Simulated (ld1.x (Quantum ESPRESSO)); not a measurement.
# Pseudopotential generation for selenium: TM, PBEsol

Do these settings give a usable potential? It is generated, then checked for transferability, scattering, ghosts and hardness.

Program: ld1.x (Quantum ESPRESSO) 7.5. Reference atom: PBEsol, scalar-relativistic, spherical and spin-unpolarised. All values are calculated.

**1. The design**

Typed settings, in words:

* element: selenium (Se, Z = 34)
* type: norm-conserving Troullier–Martins (Kleinman–Bylander form)
* frozen core: [Ar] 3d10
* valence charge: 6
* reference configuration: 4s2 4p4
* partial waves: 4p (bound): rc 2.00 bohr; 4d channel at 0.05 Ry: rc 1.50 bohr; 4s (bound): rc 1.55 bohr
* local potential: the s channel
* core correction: a·sin(br)/r model core inside 1.45 bohr

An earlier all-electron run gives the scale for the radii.

All-electron outer shells of the reference configuration (PBEsol, scalar-relativistic, ld1.x):

| shell | level (eV) | outermost node (bohr) | outermost maximum (bohr) |
| --- | --- | --- | --- |
| 3p | -152.76 | 0.21 | 0.50 |
| 3d | -53.12 | – | 0.45 |
| 4s | -17.29 | 0.70 | 1.51 |
| 4p | -6.51 | 0.74 | 1.80 |

**2. Generation**

Se.in

```
 &input
   title='Se', zed=34., rel=1, dft='PBESOL', iswitch=3,
   config='[Ar] 3d10 4s2 4p4 4d-2',
   nld=3, rlderiv=2.20, eminld=-3.0, emaxld=5.0, deld=0.02
 /
 &inputp
   pseudotype=2, tm=.true., lloc=0,
   nlcc=.true., rcore=1.45,
   file_pseudopw='Se.UPF', file_wfcaegen='ae.wfc', file_wfcncgen='nc.wfc', file_beta='beta', file_chi='chi'
 /
3
4P  2  1   4.00   0.00  2.00  2.00  0.0
4D  3  2  -2.00   0.05  1.50  1.50  0.0
4S  1  0   2.00   0.00  1.55  1.55  0.0
 &test
   configts(1)='4s2 4p4'
 /
```

The run is started by

```sh
$ ld1.x < Se.in > Se.out
```

The output, Se.out (without the banner and most projector matrices):

```text
     Program LD1 v.7.5
     --------------------------- All-electron run ----------------------------

     Se
     scalar relativistic calculation

     atomic number is 34.00
     dft =PBESOL   lsd =0 sic =0 latt =0  beta=0.20 tr2=1.0E-14
     Exchange-correlation= PBESOL
                           (   1   4  10   8   0   0   0)
     mesh =1211 r(mesh) =  99.34906 a.u. xmin = -7.00 dx = 0.01250
     1 Ry =  13.60569312 eV, c = 137.03599908

     n l     nl                  e(Ry)          e(Ha)          e(eV)
     1 0     1S 1( 2.00)      -918.3905      -459.1953    -12495.3394
     2 0     2S 1( 2.00)      -118.0358       -59.0179     -1605.9587
     2 1     2P 1( 6.00)      -103.8487       -51.9243     -1412.9329
     3 0     3S 1( 2.00)       -15.6618        -7.8309      -213.0903
     3 1     3P 1( 6.00)       -11.2273        -5.6137      -152.7552
     3 2     3D 1(10.00)        -3.9042        -1.9521       -53.1197
     4 0     4S 1( 2.00)        -1.2709        -0.6355       -17.2916
     4 1     4P 1( 4.00)        -0.4785        -0.2392        -6.5101

     final scf error:  7.0E-15 reached in  37 iterations

     Etot =   -4856.606378 Ry,   -2428.303189 Ha,  -66077.495998 eV

     Ekin =    4955.356302 Ry,    2477.678151 Ha,   67421.057162 eV
     Encl =  -11711.959396 Ry,   -5855.979698 Ha, -159349.325415 eV
     Eh   =    2072.227662 Ry,    1036.113831 Ha,   28194.093646 eV
     Exc  =    -172.230946 Ry,     -86.115473 Ha,   -2343.321391 eV

     normalization and overlap integrals

     s(1S/1S) =  1.000000  <r> =   0.0441  <r2> =    0.0026  r(max) =   0.0287
     s(2S/2S) =  1.000000  <r> =   0.1961  <r2> =    0.0453  r(max) =   0.1651
     s(2P/2P) =  1.000000  <r> =   0.1712  <r2> =    0.0359  r(max) =   0.1318
     s(3S/3S) =  1.000000  <r> =   0.5745  <r2> =    0.3801  r(max) =   0.5021
     s(3P/3P) =  1.000000  <r> =   0.5899  <r2> =    0.4084  r(max) =   0.5021
     s(3D/3D) =  1.000000  <r> =   0.6308  <r2> =    0.4982  r(max) =   0.4544
     s(4S/4S) =  1.000000  <r> =   1.7946  <r2> =    3.7050  r(max) =   1.5085
     s(4P/4P) =  1.000000  <r> =   2.2971  <r2> =    6.2421  r(max) =   1.7970

     ------------------------ End of All-electron run ------------------------

     --------------------- Generating NC pseudopotential ---------------------

      Generating local pot.: lloc=0, matching radius rcloc =   1.5500

      Computing core charge for nlcc:

       r > 1.45 : true rho core
       r < 1.45 : rho core = a sin(br)/r    a=   1.83  b=   1.89

      Integrated core pseudo-charge :   1.73

      Wfc   4P  rcut= 2.011  Using Troullier-Martins method

      Wfc   4D  rcut= 1.490  Using Troullier-Martins method

     ------------------- End of pseudopotential generation -------------------

     [... the all-electron block is printed once more ...]


     Computing logarithmic derivative in   2.20871
     Computing logarithmic derivative in   2.20871
     Computing the partial wave expansion
       no projector for channel:   0
     R is outside the sphere for l=    1 j= 0.00
     R is outside the sphere for l=    2 j= 0.00

     ---------------------- Testing the pseudopotential ----------------------

     Se
     scalar relativistic calculation

     atomic number is 34.00   valence charge is  6.00
     dft =PBESOL   lsd =0 sic =0 latt =0  beta=0.20 tr2=1.0E-14
     mesh =1211 r(mesh) =  99.34906 xmin = -7.00 dx = 0.01250

     n l     nl             e AE (Ry)        e PS (Ry)    De AE-PS (Ry)
     1 0     4S   1( 2.00)       -1.27091       -1.27092        0.00001
     2 1     4P   1( 4.00)       -0.47848       -0.47849        0.00000

     eps = 6.4E-15  iter = 12

     Etot =   -4856.606378 Ry,   -2428.303189 Ha,  -66077.495998 eV
     Etotps =   -20.284354 Ry,     -10.142177 Ha,    -275.982693 eV

     Ekin =       6.088264 Ry,       3.044132 Ha,      82.835057 eV
     Encl =     -35.888173 Ry,     -17.944086 Ha,    -488.283468 eV
     Ehrt =      15.324895 Ry,       7.662448 Ha,     208.505820 eV
     Ecxc =      -5.811977 Ry,      -2.905988 Ha,     -79.075969 eV
     (Ecc =      -1.440547 Ry,      -0.720274 Ha,     -19.599647 eV)
     Epseu=       0.002636 Ry,       0.001318 Ha,       0.035866 eV

     ---------------------- End of pseudopotential test ----------------------
```

Run time: 1.9 s. Hardware: 1 thread, shared host. This counts the later configuration tests of the new file too.

All-electron and pseudo partial waves u(r) = r·R(r), from the program's wave files:

```
r (bohr)    4p AE   4p PS
   0.100   0.1903  0.0045
   0.200   0.0212  0.0181
   0.300  -0.2062  0.0405
   0.400  -0.3076  0.0716
   0.500  -0.2856  0.1110
   0.600  -0.1875  0.1580
   0.700  -0.0547  0.2120
   0.800   0.0858  0.2719
   0.900   0.2191  0.3359
   1.000   0.3375  0.4019
   1.100   0.4380  0.4674
   1.200   0.5204  0.5294
   1.300   0.5855  0.5849
   1.400   0.6350  0.6314
   1.500   0.6704  0.6672
   1.600   0.6937  0.6920
   1.700   0.7067  0.7061
   1.800   0.7111  0.7110
   1.900   0.7083  0.7083
   2.000   0.6997  0.6997
   2.100   0.6865  0.6865
   2.200   0.6697  0.6697
   2.300   0.6501  0.6501
   2.400   0.6284  0.6284
   2.500   0.6053  0.6053
   2.600   0.5811  0.5811
```

**3. Configuration tests**

Se.test.in

```
 &input
   title='Se', zed=34., rel=1, dft='PBESOL', iswitch=2,
   config='[Ar] 3d10 4s2 4p4 4d-2'
 /
 &test
   file_pseudo='Se.UPF', nconf=8,
   configts(1)='4s2 4p4',
   configts(2)='4s2 4p3',
   configts(3)='4s2 4p2',
   configts(4)='4s2 4p1',
   configts(5)='4s1 4p5',
   configts(6)='4s0 4p6',
   configts(7)='4s1 4p4',
   configts(8)='4s2 4p3.5'
 /
```

The run is started by

```sh
$ ld1.x < Se.test.in > Se.test.out
```

Se.test.out, the pseudopotential blocks:

```text
     ---------------------- Testing the pseudopotential ----------------------

     Se
     scalar relativistic calculation

     atomic number is 34.00   valence charge is  6.00
     dft =PBESOL   lsd =0 sic =0 latt =0  beta=0.20 tr2=1.0E-14
     mesh =1211 r(mesh) =  99.34906 xmin = -7.00 dx = 0.01250

     n l     nl             e AE (Ry)        e PS (Ry)    De AE-PS (Ry)
     1 0     4S   1( 2.00)       -1.27091       -1.27092        0.00001
     2 1     4P   1( 4.00)       -0.47848       -0.47849        0.00000

     eps = 6.3E-15  iter =  7

     Etot =   -4856.606378 Ry,   -2428.303189 Ha,  -66077.495998 eV
     Etotps =   -20.284354 Ry,     -10.142177 Ha,    -275.982696 eV

     Ekin =       6.088265 Ry,       3.044132 Ha,      82.835059 eV
     Encl =     -35.888173 Ry,     -17.944087 Ha,    -488.283475 eV
     Ehrt =      15.324895 Ry,       7.662448 Ha,     208.505825 eV
     Ecxc =      -5.811977 Ry,      -2.905988 Ha,     -79.075970 eV
     (Ecc =      -1.440547 Ry,      -0.720274 Ha,     -19.599647 eV)
     Epseu=       0.002636 Ry,       0.001318 Ha,       0.035866 eV

     ---------------------- End of pseudopotential test ----------------------

     ---------------------- Testing the pseudopotential ----------------------

     Se
     scalar relativistic calculation

     atomic number is 34.00   valence charge is  6.00
     dft =PBESOL   lsd =0 sic =0 latt =0  beta=0.20 tr2=1.0E-14
     mesh =1211 r(mesh) =  99.34906 xmin = -7.00 dx = 0.01250

     n l     nl             e AE (Ry)        e PS (Ry)    De AE-PS (Ry)
     1 0     4S   1( 2.00)       -1.97535       -1.97635        0.00100
     2 1     4P   1( 3.00)       -1.13318       -1.13375        0.00057

     eps = 9.6E-15  iter =  8

     Etot =   -4855.808946 Ry,   -2427.904473 Ha,  -66066.646387 eV
     Etotps =   -19.486581 Ry,      -9.743291 Ha,    -265.128445 eV
     dEtot_ae =       0.797432 Ry
     dEtot_ps =       0.797773 Ry,   Delta E=      -0.000341 Ry

     Ekin =       5.586410 Ry,       2.793205 Ha,      76.006985 eV
     Encl =     -31.302670 Ry,     -15.651335 Ha,    -425.894518 eV
     Ehrt =      11.457962 Ry,       5.728981 Ha,     155.893518 eV
     Ecxc =      -5.230443 Ry,      -2.615221 Ha,     -71.163798 eV
     (Ecc =      -1.440547 Ry,      -0.720274 Ha,     -19.599647 eV)
     Epseu=       0.002158 Ry,       0.001079 Ha,       0.029367 eV

     ---------------------- End of pseudopotential test ----------------------

     ---------------------- Testing the pseudopotential ----------------------

     Se
     scalar relativistic calculation

     atomic number is 34.00   valence charge is  6.00
     dft =PBESOL   lsd =0 sic =0 latt =0  beta=0.20 tr2=1.0E-14
     mesh =1211 r(mesh) =  99.34906 xmin = -7.00 dx = 0.01250

     n l     nl             e AE (Ry)        e PS (Ry)    De AE-PS (Ry)
     1 0     4S   1( 2.00)       -2.76859       -2.77224        0.00365
     2 1     4P   1( 2.00)       -1.87353       -1.87588        0.00236

     eps = 4.1E-15  iter = 10

     Etot =   -4854.311980 Ry,   -2427.155990 Ha,  -66046.279128 eV
     Etotps =   -17.988054 Ry,      -8.994027 Ha,    -244.739949 eV
     dEtot_ae =       2.294398 Ry
     dEtot_ps =       2.296299 Ry,   Delta E=      -0.001902 Ry

     Ekin =       4.768741 Ry,       2.384370 Ha,      64.882023 eV
     Encl =     -26.028284 Ry,     -13.014142 Ha,    -354.132844 eV
     Ehrt =       7.830032 Ry,       3.915016 Ha,     106.533010 eV
     Ecxc =      -4.560039 Ry,      -2.280020 Ha,     -62.042497 eV
     (Ecc =      -1.440547 Ry,      -0.720274 Ha,     -19.599647 eV)
     Epseu=       0.001496 Ry,       0.000748 Ha,       0.020358 eV

     ---------------------- End of pseudopotential test ----------------------

     ---------------------- Testing the pseudopotential ----------------------

     Se
     scalar relativistic calculation

     atomic number is 34.00   valence charge is  6.00
     dft =PBESOL   lsd =0 sic =0 latt =0  beta=0.20 tr2=1.0E-14
     mesh =1211 r(mesh) =  99.34906 xmin = -7.00 dx = 0.01250

     n l     nl             e AE (Ry)        e PS (Ry)    De AE-PS (Ry)
     1 0     4S   1( 2.00)       -3.62854       -3.63737        0.00883  !
     2 1     4P   1( 1.00)       -2.67908       -2.68518        0.00610  !

     eps = 5.7E-15  iter = 13

     Etot =   -4852.040763 Ry,   -2426.020381 Ha,  -66015.377641 eV
     Etotps =   -15.712452 Ry,      -7.856226 Ha,    -213.778795 eV
     dEtot_ae =       4.565615 Ry
     dEtot_ps =       4.571902 Ry,   Delta E=      -0.006287 Ry

     Ekin =       3.637459 Ry,       1.818730 Ha,      49.490153 eV
     Encl =     -20.215027 Ry,     -10.107513 Ha,    -275.039451 eV
     Ehrt =       4.701059 Ry,       2.350529 Ha,      63.961164 eV
     Ecxc =      -3.836683 Ry,      -1.918341 Ha,     -52.200726 eV
     (Ecc =      -1.440547 Ry,      -0.720274 Ha,     -19.599647 eV)
     Epseu=       0.000740 Ry,       0.000370 Ha,       0.010066 eV

     ---------------------- End of pseudopotential test ----------------------

     ---------------------- Testing the pseudopotential ----------------------

     Se
     scalar relativistic calculation

     atomic number is 34.00   valence charge is  6.00
     dft =PBESOL   lsd =0 sic =0 latt =0  beta=0.20 tr2=1.0E-14
     mesh =1211 r(mesh) =  99.34906 xmin = -7.00 dx = 0.01250

     n l     nl             e AE (Ry)        e PS (Ry)    De AE-PS (Ry)
     1 0     4S   1( 1.00)       -1.33172       -1.33272        0.00100
     2 1     4P   1( 5.00)       -0.52374       -0.52402        0.00029

     eps = 3.3E-15  iter = 15

     Etot =   -4855.806121 Ry,   -2427.903061 Ha,  -66066.607952 eV
     Etotps =   -19.483687 Ry,      -9.741844 Ha,    -265.089072 eV
     dEtot_ae =       0.800257 Ry
     dEtot_ps =       0.800667 Ry,   Delta E=      -0.000410 Ry

     Ekin =       6.610856 Ry,       3.305428 Ha,      89.945272 eV
     Encl =     -35.406379 Ry,     -17.703189 Ha,    -481.728326 eV
     Ehrt =      15.021229 Ry,       7.510614 Ha,     204.374227 eV
     Ecxc =      -5.712687 Ry,      -2.856344 Ha,     -77.725071 eV
     (Ecc =      -1.440547 Ry,      -0.720274 Ha,     -19.599647 eV)
     Epseu=       0.003295 Ry,       0.001647 Ha,       0.044827 eV

     ---------------------- End of pseudopotential test ----------------------

     ---------------------- Testing the pseudopotential ----------------------

     Se
     scalar relativistic calculation

     atomic number is 34.00   valence charge is  6.00
     dft =PBESOL   lsd =0 sic =0 latt =0  beta=0.20 tr2=1.0E-14
     mesh =1211 r(mesh) =  99.34906 xmin = -7.00 dx = 0.01250

     n l     nl             e AE (Ry)        e PS (Ry)    De AE-PS (Ry)
     1 0     4S   1( 0.00)       -1.38847       -1.39065        0.00218
     2 1     4P   1( 6.00)       -0.56610       -0.56676        0.00066

     eps = 1.1E-15  iter = 12

     Etot =   -4854.990904 Ry,   -2427.495452 Ha,  -66055.516356 eV
     Etotps =   -18.667311 Ry,      -9.333656 Ha,    -253.981706 eV
     dEtot_ae =       1.615474 Ry
     dEtot_ps =       1.617043 Ry,   Delta E=      -0.001569 Ry

     Ekin =       7.166307 Ry,       3.583153 Ha,      97.502568 eV
     Encl =     -34.968896 Ry,     -17.484448 Ha,    -475.776065 eV
     Ehrt =      14.755005 Ry,       7.377502 Ha,     200.752070 eV
     Ecxc =      -5.623660 Ry,      -2.811830 Ha,     -76.513786 eV
     (Ecc =      -1.440547 Ry,      -0.720274 Ha,     -19.599647 eV)
     Epseu=       0.003933 Ry,       0.001966 Ha,       0.053507 eV

     ---------------------- End of pseudopotential test ----------------------

     ---------------------- Testing the pseudopotential ----------------------

     Se
     scalar relativistic calculation

     atomic number is 34.00   valence charge is  6.00
     dft =PBESOL   lsd =0 sic =0 latt =0  beta=0.20 tr2=1.0E-14
     mesh =1211 r(mesh) =  99.34906 xmin = -7.00 dx = 0.01250

     n l     nl             e AE (Ry)        e PS (Ry)    De AE-PS (Ry)
     1 0     4S   1( 1.00)       -2.03801       -2.04051        0.00250
     2 1     4P   1( 4.00)       -1.18343       -1.18468        0.00125

     eps = 7.6E-15  iter = 13

     Etot =   -4854.960559 Ry,   -2427.480279 Ha,  -66055.103489 eV
     Etotps =   -18.637314 Ry,      -9.318657 Ha,    -253.573572 eV
     dEtot_ae =       1.645819 Ry
     dEtot_ps =       1.647040 Ry,   Delta E=      -0.001221 Ry

     Ekin =       6.135458 Ry,       3.067729 Ha,      83.477153 eV
     Encl =     -30.828223 Ry,     -15.414111 Ha,    -419.439338 eV
     Ehrt =      11.177203 Ry,       5.588601 Ha,     152.073591 eV
     Ecxc =      -5.124587 Ry,      -2.562293 Ha,     -69.723558 eV
     (Ecc =      -1.440547 Ry,      -0.720274 Ha,     -19.599647 eV)
     Epseu=       0.002836 Ry,       0.001418 Ha,       0.038580 eV

     ---------------------- End of pseudopotential test ----------------------

     ---------------------- Testing the pseudopotential ----------------------

     Se
     scalar relativistic calculation

     atomic number is 34.00   valence charge is  6.00
     dft =PBESOL   lsd =0 sic =0 latt =0  beta=0.20 tr2=1.0E-14
     mesh =1211 r(mesh) =  99.34906 xmin = -7.00 dx = 0.01250

     n l     nl             e AE (Ry)        e PS (Ry)    De AE-PS (Ry)
     1 0     4S   1( 2.00)       -1.61014       -1.61049        0.00035
     2 1     4P   1( 3.50)       -0.79343       -0.79361        0.00018

     eps = 1.0E-14  iter = 13

     Etot =   -4856.289578 Ry,   -2428.144789 Ha,  -66073.185709 eV
     Etotps =   -19.967464 Ry,      -9.983732 Ha,    -271.671187 eV
     dEtot_ae =       0.316800 Ry
     dEtot_ps =       0.316890 Ry,   Delta E=      -0.000090 Ry

     Ekin =       5.877081 Ry,       2.938541 Ha,      79.961761 eV
     Encl =     -33.694577 Ry,     -16.847288 Ha,    -458.438072 eV
     Ehrt =      13.382707 Ry,       6.691353 Ha,     182.080998 eV
     Ecxc =      -5.535100 Ry,      -2.767550 Ha,     -75.308869 eV
     (Ecc =      -1.440547 Ry,      -0.720274 Ha,     -19.599647 eV)
     Epseu=       0.002425 Ry,       0.001213 Ha,       0.032994 eV

     ---------------------- End of pseudopotential test ----------------------
```

Excitation and ionisation energies from 4s2 4p4, with the error of the potential.

| valence configuration | charge | ΔE all-electron (eV) | error AE − PS (meV) |
| --- | --- | --- | --- |
| 4s2 4p3 | +1 | 10.850 | -4.6 |
| 4s2 4p2 | +2 | 31.217 | -26 |
| 4s2 4p1 | +3 | 62.118 | -86 |
| 4s1 4p5 | 0 | 10.888 | -5.6 |
| 4s0 4p6 | 0 | 21.980 | -21 |
| 4s1 4p4 | +1 | 22.393 | -17 |
| 4s2 4p3.5 | +0.5 | 4.310 | -1.2 |

**4. Scattering by logarithmic derivatives**

Taken from the files of the generation run. The phase is arctan(r·u′/u) with u = r·R, unwrapped, with energies in Ry. A pole is an energy at which the radial function vanishes at the test radius. The pseudo phase is shifted by a multiple of π to meet the all-electron one at the reference energy. Levels narrower than the energy grid can be missing from the poles. The last column is the largest difference on the grid between −1 and +1 Ry.

```tsv
channel	radius (bohr)	reference (Ry)	poles AE	poles PS	window around the reference with phases within 0.05 rad (Ry)	largest difference near zero (rad)
s	2.21	-1.27	0.08	0.06	below 3.1	0.004
p	2.21	-0.48	1.52	1.54	below 4.7	0.001
d	2.21	0.05	4.03	4.09	the whole range	0.001
```

Phases (rad) along the scan:

```
E (Ry)    s AE    s PS    d AE    d PS
 -3.00   1.138   1.137   1.327   1.321
 -2.52   0.993   0.992   1.303   1.300
 -2.04   0.620   0.617   1.276   1.274
 -1.56  -0.430  -0.431   1.240   1.239
 -1.08  -1.177  -1.177   1.192   1.192
 -0.60  -1.424  -1.425   1.121   1.121
 -0.12  -1.539  -1.540   1.004   1.004
  0.36  -1.609  -1.612   0.784   0.784
  0.84  -1.662  -1.666   0.301   0.300
  1.32  -1.709  -1.715  -0.497  -0.499
  1.80  -1.755  -1.766  -1.030  -1.031
  2.28  -1.808  -1.826  -1.275  -1.274
  2.76  -1.875  -1.907  -1.403  -1.402
  3.24  -1.971  -2.035  -1.484  -1.481
  3.72  -2.128  -2.277  -1.541  -1.537
  4.20  -2.430  -2.819  -1.586  -1.580
  4.68  -3.038  -3.651  -1.626  -1.617
```

**5. Cutoff and ghost test in a Bessel basis**

A separate test, outside the generator: the pseudo-atom's Hamiltonian at the reference potential is diagonalised in spherical Bessel functions j_l(qr) that vanish at 20 bohr, with q² up to the cutoff.

All-electron valence levels (Ry): 4p -0.4785, 4s -1.2709. The lowest levels of each channel (Ry) by cutoff; the last column sums, over occupied levels, occupation times the distance from the level at 400 Ry. A positive value at high cutoff is not a bound level.

```
cutoff (Ry)     p #1     d #1     s #1    f #1  Σ f·Δε (mRy)
          8  -0.4331   0.0672  -1.1307  0.1161         462.1
         15  -0.4712   0.0672  -1.2465  0.1161          78.3
         25  -0.4782   0.0671  -1.2618  0.1161          19.4
         35  -0.4783   0.0670  -1.2655  0.1161          11.6
         40  -0.4784   0.0669  -1.2682  0.1161           5.9
         50  -0.4785   0.0660  -1.2704  0.1161           1.1
         55  -0.4785   0.0600  -1.2706  0.1161           0.7
         70  -0.4785  -2.6150  -1.2706  0.1161           0.6
        400  -0.4785  -5.4420  -1.2709  0.1161           0.0
```

The sum stays within 10 mRy from 40 Ry and within 1 mRy from 55 Ry. The sum leaves out empty levels, which can need more. Ghost test: ghost state, bound below the all-electron valence or empty levels of the same l: d at -74.0 eV.

**6. Results**

```
                                                quantity                 value
               cutoffs for 10 and 1 mRy, occupied levels       40 Ry and 55 Ry
                                            bound ghosts        d at -74.04 eV
                            largest test error (AE − PS)  -86 meV, for 4s2 4p1
largest phase difference near zero energy, channels read             0.004 rad
```

What this shows: A bound ghost (d) makes it unfit for use: electrons can fall into a state that the atom doesn't have. By total energies transferability is fair: the largest error is 86 meV on 62.1 eV, for 4s2 4p1. That test lies far up in energy; among those under 40 eV, nearer to bonding, the largest error is 26 meV. The potential is of middling hardness: the looser tolerance needs 40 Ry. The slowest occupied level is 4s: taken alone it needs 50 Ry to come within 1 mRy, against 25 Ry for 4p. Near zero energy the phases of the channels with partial waves agree within 0.004 rad. These are tests on the free atom; a crystal test is still owed.
